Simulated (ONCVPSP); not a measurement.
# Gd, ONCV: a sweep of the dvloc0, part 2 of 3

Aim: generate and test one potential in full, then change the dvloc0 and see what happens to hardness, ghosts and transferability.

ONCVPSP 4.0.1; first potential BLYP, scalar-relativistic. The steps go on from the part before.

**6. Changed: dvloc0 (Ha) = 4**

Contents of Gd.dat:

```
# ATOM AND REFERENCE CONFIGURATION
# atsym  z   nc   nv     iexc    psfile
  Gd 64.00    8    6  -106131      upf
#
#   n    l    f
    1    0    2.00
    2    0    2.00
    2    1    6.00
    3    0    2.00
    3    1    6.00
    3    2   10.00
    4    0    2.00
    4    1    6.00
    4    2   10.00
    4    3    7.00
    5    0    2.00
    5    1    6.00
    5    2    1.00
    6    0    1.00
#
# PSEUDOPOTENTIAL AND OPTIMIZATION
# lmax
    3
#
#   l,   rc,      ep,       ncon, nbas, qcut
    0    1.95    0.00    4    7    6.40
    1    1.80    0.00    5    9    3.90
    2    0.90    0.00    4    9   20.50
    3    1.05    0.00    4    8   13.60
#
# LOCAL POTENTIAL
# lloc, lpopt,  rc(5),   dvloc0
    4    5    0.90    4.00
#
# VANDERBILT-KLEINMAN-BYLANDER PROJECTORs
# l, nproj, debl
    0    2    2.70
    1    3    1.10
    2    2    2.80
    3    2    1.10
#
# MODEL CORE CHARGE
# icmod, fcfact, rcfact
    3    2.00    1.30
#
# LOG DERIVATIVE ANALYSIS
# epsh1, epsh2, depsh
   -7.00    5.00    0.04
#
# OUTPUT GRID
# rlmax, drl
    6.00    0.01
#
# TEST CONFIGURATIONS
# ncnf
    4
# nvcnf
#   n    l    f
    6
    4    2   10.00
    4    3    7.00
    5    0    2.00
    5    1    6.00
    5    2    1.00
    6    0    2.00
#
    6
    4    2   10.00
    4    3    7.00
    5    0    2.00
    5    1    6.00
    5    2    1.00
    6    0    0.00
#
    6
    4    2   10.00
    4    3    7.00
    5    0    2.00
    5    1    6.00
    5    2    0.00
    6    0    0.00
#
    6
    4    2   10.00
    4    3    7.00
    5    0    1.00
    5    1    6.00
    5    2    1.00
    6    0    2.00
#
```

Started as:

```console
$ oncvpsp.x < Gd.dat > Gd.out
```

What the program wrote to Gd.out (without the consistency checks and plot data):

```text
ONCVPSP  (Optimized Norm-Conservinng Vanderbilt PSeudopotential)
scalar-relativistic version 4.0.1

[... all-electron levels as in step 2 ...]

Begin loop to  construct optimized pseudo wave functions
and semi-local pseudopoentials for all angular momenta

Calculating optimized projector #   1

 for l=   0

    Fraction of norm inside rc  0.910672
    Optimizing pswf for qcut=   6.40 a_B^-1,  ecut=  20.50 Ha
    Residual kinetic energy error=  2.41D-06 Ha

    Energy error per electron        Cutoff
         Ha          eV             Ha
         0.01000     0.27211       11.20
         0.00100     0.02721       14.59
         0.00010     0.00272       17.05
         0.00001     0.00027       19.47

Calculating optimized projector #   2

 for l=   0

    Fraction of norm inside rc  0.058046
    Optimizing pswf for qcut=   6.40 a_B^-1,  ecut=  20.50 Ha
    Residual kinetic energy error=  2.49D-06 Ha

    Energy error per electron        Cutoff
         Ha          eV             Ha
         0.01000     0.27211        9.00
         0.00100     0.02721       13.41
         0.00010     0.00272       16.50
         0.00001     0.00027       19.23

WARNING wellstate: negative energy specified for n= 6 l=  1
WARNING scattering state with energy  0.25000000
WARNING will be used for the first projector

   Wellstate for l =  1  n =  6
     eigenvalue =   0.2500
     asymptotic potential =   0.7500
     half-point radius =  3.1162

   Wellstate for l =  1  n =  7
     eigenvalue =   1.3500
     asymptotic potential =   1.8500
     half-point radius =  3.7963

Calculating optimized projector #   1

 for l=   1

    Fraction of norm inside rc  0.715578
    Optimizing pswf for qcut=   3.89 a_B^-1,  ecut=   7.56 Ha
    Residual kinetic energy error=  8.38D-03 Ha

    Energy error per electron        Cutoff
         Ha          eV             Ha
         0.01000     0.27211        5.92
         0.00100     0.02721       62.88
         0.00010     0.00272       78.94
         0.00001     0.00027       87.22

Calculating optimized projector #   2

 for l=   1

    Fraction of norm inside rc  0.117743
    Optimizing pswf for qcut=   3.89 a_B^-1,  ecut=   7.56 Ha
    Residual kinetic energy error=  4.08D-03 Ha

    Energy error per electron        Cutoff
         Ha          eV             Ha
         0.01000     0.27211        5.29
         0.00100     0.02721       14.62
         0.00010     0.00272       45.29
         0.00001     0.00027       92.08

Calculating optimized projector #   3

 for l=   1

    Fraction of norm inside rc  0.072061
    Optimizing pswf for qcut=   3.89 a_B^-1,  ecut=   7.56 Ha
    Residual kinetic energy error=  5.38D-03 Ha

    Energy error per electron        Cutoff
         Ha          eV             Ha
         0.01000     0.27211        5.80
         0.00100     0.02721       14.68
         0.00010     0.00272       38.85
         0.00001     0.00027       89.88

Calculating optimized projector #   1

 for l=   2

    Fraction of norm inside rc  0.868509
    Optimizing pswf for qcut=  20.52 a_B^-1,  ecut= 210.59 Ha
    Residual kinetic energy error=  1.47D-08 Ha

    Energy error per electron        Cutoff
         Ha          eV             Ha
         0.01000     0.27211       96.32
         0.00100     0.02721      120.26
         0.00010     0.00272      141.99
         0.00001     0.00027      161.10

Calculating optimized projector #   2

 for l=   2

    Fraction of norm inside rc  0.025236
    Optimizing pswf for qcut=  20.52 a_B^-1,  ecut= 210.59 Ha
    Residual kinetic energy error=  5.09D-10 Ha

    Energy error per electron        Cutoff
         Ha          eV             Ha
         0.01000     0.27211       69.48
         0.00100     0.02721       95.52
         0.00010     0.00272      119.77
         0.00001     0.00027      141.80

   Wellstate for l =  3  n =  5
     eigenvalue =   0.5548
     asymptotic potential =   1.0548
     half-point radius =  3.9120

Calculating optimized projector #   1

 for l=   3

    Fraction of norm inside rc  0.736679
    Optimizing pswf for qcut=  13.60 a_B^-1,  ecut=  92.52 Ha
    Residual kinetic energy error=  1.78D-03 Ha

    Energy error per electron        Cutoff
         Ha          eV             Ha
         0.01000     0.27211       82.96
         0.00100     0.02721      115.77
         0.00010     0.00272      245.52
         0.00001     0.00027      335.33

Calculating optimized projector #   2

 for l=   3

    Fraction of norm inside rc  0.043160
    Optimizing pswf for qcut=  13.60 a_B^-1,  ecut=  92.52 Ha
    Residual kinetic energy error=  2.48D-04 Ha

    Energy error per electron        Cutoff
         Ha          eV             Ha
         0.01000     0.27211       71.32
         0.00100     0.02721       85.15
         0.00010     0.00272      101.65
         0.00001     0.00027      185.40

Construct Vanderbilt / Kleinmman-Bylander projectors

B matrix Hermiticity error, ll=   0
   1   2    1.6333E-04

  Orthonormal projector coefficients  1.5167E+01  1.3363E+00

B matrix Hermiticity error, ll=   1
   1   2    1.7779E-04
   1   3   -2.6604E-04
   2   3    6.6083E-05

  Orthonormal projector coefficients  1.1831E+02  1.3449E+01  2.4083E+00

B matrix Hermiticity error, ll=   2
   1   2    1.1860E-03

  Orthonormal projector coefficients -1.0156E+01 -2.2809E+00

B matrix Hermiticity error, ll=   3
   1   2    1.8479E-04

  Orthonormal projector coefficients -2.0821E+01 -8.1044E+00

Model core correction analysis
  based on d2Exc/dn_idn_j

d2excae - all-electron derivatives

   -3.104831D-02   -2.202911D-02   -6.658575D-03   -4.248910D-03
   -1.191389D-03   -7.016647D-04
   -2.202917D-02   -1.967083D-02   -1.200780D-02   -9.079897D-03
   -3.549180D-03   -1.495685D-03
   -6.658507D-03   -1.200762D-02   -2.443535D-02   -2.159058D-02
   -9.506349D-03   -2.412515D-03
   -4.248874D-03   -9.079745D-03   -2.159055D-02   -2.177170D-02
   -1.304868D-02   -4.106504D-03
   -1.191387D-03   -3.549071D-03   -9.506181D-03   -1.304847D-02
   -1.820248D-02   -1.624556D-02
   -7.016669D-04   -1.495484D-03   -2.412143D-03   -4.105373D-03
   -1.624051D-02   -2.691010D-02

d2excps - pseudofunction derivatives with no core correction

   -4.549154D-02   -3.100491D-02   -9.324653D-03   -5.444411D-03
   -1.873851D-03   -1.008783D-03
   -3.100506D-02   -2.782099D-02   -1.456818D-02   -1.058657D-02
   -3.736682D-03   -1.777123D-03
   -9.324639D-03   -1.456805D-02   -2.352150D-02   -2.110610D-02
   -9.343074D-03   -2.357997D-03
   -5.444402D-03   -1.058644D-02   -2.110605D-02   -2.150383D-02
   -1.298591D-02   -4.083146D-03
   -1.873884D-03   -3.736574D-03   -9.342901D-03   -1.298570D-02
   -1.829479D-02   -1.623213D-02
   -1.008792D-03   -1.776929D-03   -2.357613D-03   -4.082014D-03
   -1.622708D-02   -2.690498D-02

rms 2nd derivative error    3.627412E-03

rmatch, rhocmatch    0.4464  111.6462

Teter function model core charge with specified parameters

d2excps - pseudofunction derivatives with core correction

   -4.104127D-02   -3.006706D-02   -9.134573D-03   -5.371881D-03
   -1.599829D-03   -9.886139D-04
   -3.006716D-02   -2.745771D-02   -1.451865D-02   -1.056487D-02
   -3.687667D-03   -1.771393D-03
   -9.134547D-03   -1.451852D-02   -2.357202D-02   -2.110040D-02
   -9.332260D-03   -2.361740D-03
   -5.371869D-03   -1.056474D-02   -2.110036D-02   -2.150008D-02
   -1.298196D-02   -4.082465D-03
   -1.599839D-03   -3.687559D-03   -9.332088D-03   -1.298175D-02
   -1.827736D-02   -1.623102D-02
   -9.886228D-04   -1.771198D-03   -2.361367D-03   -4.081334D-03
   -1.622597D-02   -2.690524D-02

rms 2nd derivative error    2.998082E-03

Pseudoatom total energy -381.117445

Diagnostic tests using Vanderbilt-Kleinman-Bylander pseudopotentials
  1 or more projectors used as specified by nproj input data

   l    rcore       rmatch      e in        delta e   norm test  slope test

   0   1.9561131   2.0155050  -2.0541714   0.0000007   1.0001400   1.0001391
   0   1.9561131   2.0155050  -0.3412820   0.0000030   1.0000368   1.0000312

   1   1.8097568   1.8647049  -1.2271086  -0.0000052   1.0001061   1.0001208
   1   1.8097568   1.8647049   0.2500000   0.0000030   1.0002827   1.0002827
   1   1.8097568   1.8647049   1.3500000   0.0000252   1.0003429   1.0003429

   2   0.9041791   0.9316319  -5.6518486  -0.0001572   1.0004931   1.0005450
   2   0.9041791   0.9316319  -0.3056378   0.0000624   1.0003220   1.0003332

   3   1.0500355   1.0819168  -0.5452019   0.0000241   1.0003151   1.0002665
   3   1.0500355   1.0819168   0.5547981  -0.0000114   1.0005415   1.0005415

 Testing for bound ghosts
   n   l    E NL Schr. Eq   E Basis Diag.   E Cutoff

       0                       -8.390347     49.63  WARNING - GHOST(-)
   1   0       -2.054171       -2.054156     49.63
   2   0       -0.341279       -0.302274     49.63

   2   1       -1.227114       -1.227019    152.70

   3   2       -5.652006       -5.651966    543.78
   4   2       -0.305575        0.184448    543.78

   4   3       -0.545178       -0.538472    352.48

 Testing for highly-localized positive-energy ghosts
       l    <radius>/rc     E Basis Diag.   E Cutoff

       1        0.354764        7.535888    152.70  WARNING - GHOST(+)

       1        0.359585      173.599333    152.70  WARNING - GHOST(+)

Test configuration 0

   n   l     f        eae           eps        diff
   1   0  2.0000-1841.77269471
   2   0  2.0000 -304.29228374
   2   1  6.0000 -270.81071143
   3   0  2.0000  -67.62656620
   3   1  6.0000  -57.25699900
   3   2 10.0000  -43.57000966
   4   0  2.0000  -13.79590152
   4   1  6.0000  -10.37797685
   4   2 10.0000   -5.65184860   -5.65200582   -1.57D-04
   4   3  7.0000   -0.54520192   -0.54517778    2.41D-05
   5   0  2.0000   -2.05417145   -2.05417072    7.26D-07
   5   1  6.0000   -1.22710862   -1.22711382   -5.21D-06
   5   2  1.0000   -0.30563779   -0.30557539    6.24D-05
   6   0  1.0000   -0.34128201   -0.34127901    3.00D-06

    Total energies and differences
      AE_ref= -1.12717005D+04  AE_tst= -1.12717005D+04  dif=  0.00D+00
      PS_ref= -3.81117445D+02  PS_tst= -3.81117445D+02  dif=  2.27D-13
      PSP excitation error= -2.27D-13

Test configuration 1

   n   l     f        eae           eps        diff
   1   0  2.0000-1841.53634051
   2   0  2.0000 -304.05706704
   2   1  6.0000 -270.57542290
   3   0  2.0000  -67.39175342
   3   1  6.0000  -57.02217693
   3   2 10.0000  -43.33518802
   4   0  2.0000  -13.56097519
   4   1  6.0000  -10.14302178
   4   2 10.0000   -5.41689665   -5.41705570   -1.59D-04
   4   3  7.0000   -0.31047142   -0.31030280    1.69D-04
   5   0  2.0000   -1.81935933   -1.81928958    6.98D-05
   5   1  6.0000   -0.99292679   -0.99289953    2.73D-05
   5   2  1.0000   -0.08743071   -0.08740145    2.93D-05
   6   0  2.0000   -0.14645475   -0.14645130    3.46D-06

    Total energies and differences
      AE_ref= -1.12717005D+04  AE_tst= -1.12719420D+04  dif= -2.41D-01
      PS_ref= -3.81117445D+02  PS_tst= -3.81359004D+02  dif= -2.42D-01
      PSP excitation error=  6.28D-05

Test configuration 2

   n   l     f        eae           eps        diff
   1   0  2.0000-1842.05074505
   2   0  2.0000 -304.56862137
   2   1  6.0000 -271.08717092
   3   0  2.0000  -67.90193394
   3   1  6.0000  -57.53238553
   3   2 10.0000  -43.84544721
   4   0  2.0000  -14.07143282
   4   1  6.0000  -10.65357537
   4   2 10.0000   -5.92747944   -5.92772695   -2.48D-04
   4   3  7.0000   -0.82027489   -0.82052847   -2.54D-04
   5   0  2.0000   -2.32903305   -2.32911852   -8.55D-05
   5   1  6.0000   -1.49996857   -1.50001575   -4.72D-05
   5   2  1.0000   -0.55719856   -0.55708819    1.10D-04

    Total energies and differences
      AE_ref= -1.12717005D+04  AE_tst= -1.12712520D+04  dif=  4.48D-01
      PS_ref= -3.81117445D+02  PS_tst= -3.80668876D+02  dif=  4.49D-01
      PSP excitation error= -1.22D-04

Test configuration 3

   n   l     f        eae           eps        diff
   1   0  2.0000-1842.46600495
   2   0  2.0000 -304.98572101
   2   1  6.0000 -271.50437520
   3   0  2.0000  -68.31450927
   3   1  6.0000  -57.94501857
   3   2 10.0000  -44.25880934
   4   0  2.0000  -14.48393599
   4   1  6.0000  -11.06642517
   4   2 10.0000   -6.34093475   -6.34213305   -1.20D-03
   4   3  7.0000   -1.23169388   -1.23230497   -6.11D-04
   5   0  2.0000   -2.73779758   -2.73735198    4.46D-04
   5   1  6.0000   -1.89825374   -1.89798909    2.65D-04

    Total energies and differences
      AE_ref= -1.12717005D+04  AE_tst= -1.12705235D+04  dif=  1.18D+00
      PS_ref= -3.81117445D+02  PS_tst= -3.79940321D+02  dif=  1.18D+00
      PSP excitation error= -1.21D-04

Test configuration 4

   n   l     f        eae           eps        diff
   1   0  2.0000-1842.02339965
   2   0  2.0000 -304.53022312
   2   1  6.0000 -271.04976062
   3   0  2.0000  -67.85375008
   3   1  6.0000  -57.48438654
   3   2 10.0000  -43.79822989
   4   0  2.0000  -14.02531218
   4   1  6.0000  -10.60812893
   4   2 10.0000   -5.88206993   -5.88313835   -1.07D-03
   4   3  7.0000   -0.76407860   -0.76668892   -2.61D-03
   5   0  1.0000   -2.24645174   -2.24806250   -1.61D-03
   5   1  6.0000   -1.39713260   -1.39801285   -8.80D-04
   5   2  1.0000   -0.40770861   -0.40721029    4.98D-04
   6   0  2.0000   -0.38944284   -0.38952163   -7.88D-05

    Total energies and differences
      AE_ref= -1.12717005D+04  AE_tst= -1.12699167D+04  dif=  1.78D+00
      PS_ref= -3.81117445D+02  PS_tst= -3.79331839D+02  dif=  1.79D+00
      PSP excitation error= -1.84D-03
```

Wall time 5.6 s (1 thread, shared host).

The projector energies used in the p channel were -1.227, 0.250, 1.350 Ha; the program set a typed value aside.

Energies count from the reference configuration 4d10 4f7 5s2 5p6 5d1 6s1; the error is all-electron less pseudo.

```tsv
valence configuration	charge	ΔE all-electron (eV)	error AE − PS (meV)
4d10 4f7 5s2 5p6 5d1 6s2	0	-6.571	+1.7
4d10 4f7 5s2 5p6 5d1 6s0	+2	12.203	-3.3
4d10 4f7 5s2 5p6 5d0 6s0	+3	32.028	-3.3
4d10 4f7 5s1 5p6 5d1 6s2	+1	48.539	-50
```

Against the first potential, the loose cutoff stays at 120 Ha, the largest test error stays at -50 meV and a bound ghost remains (s).

[end of part 2 of 3]
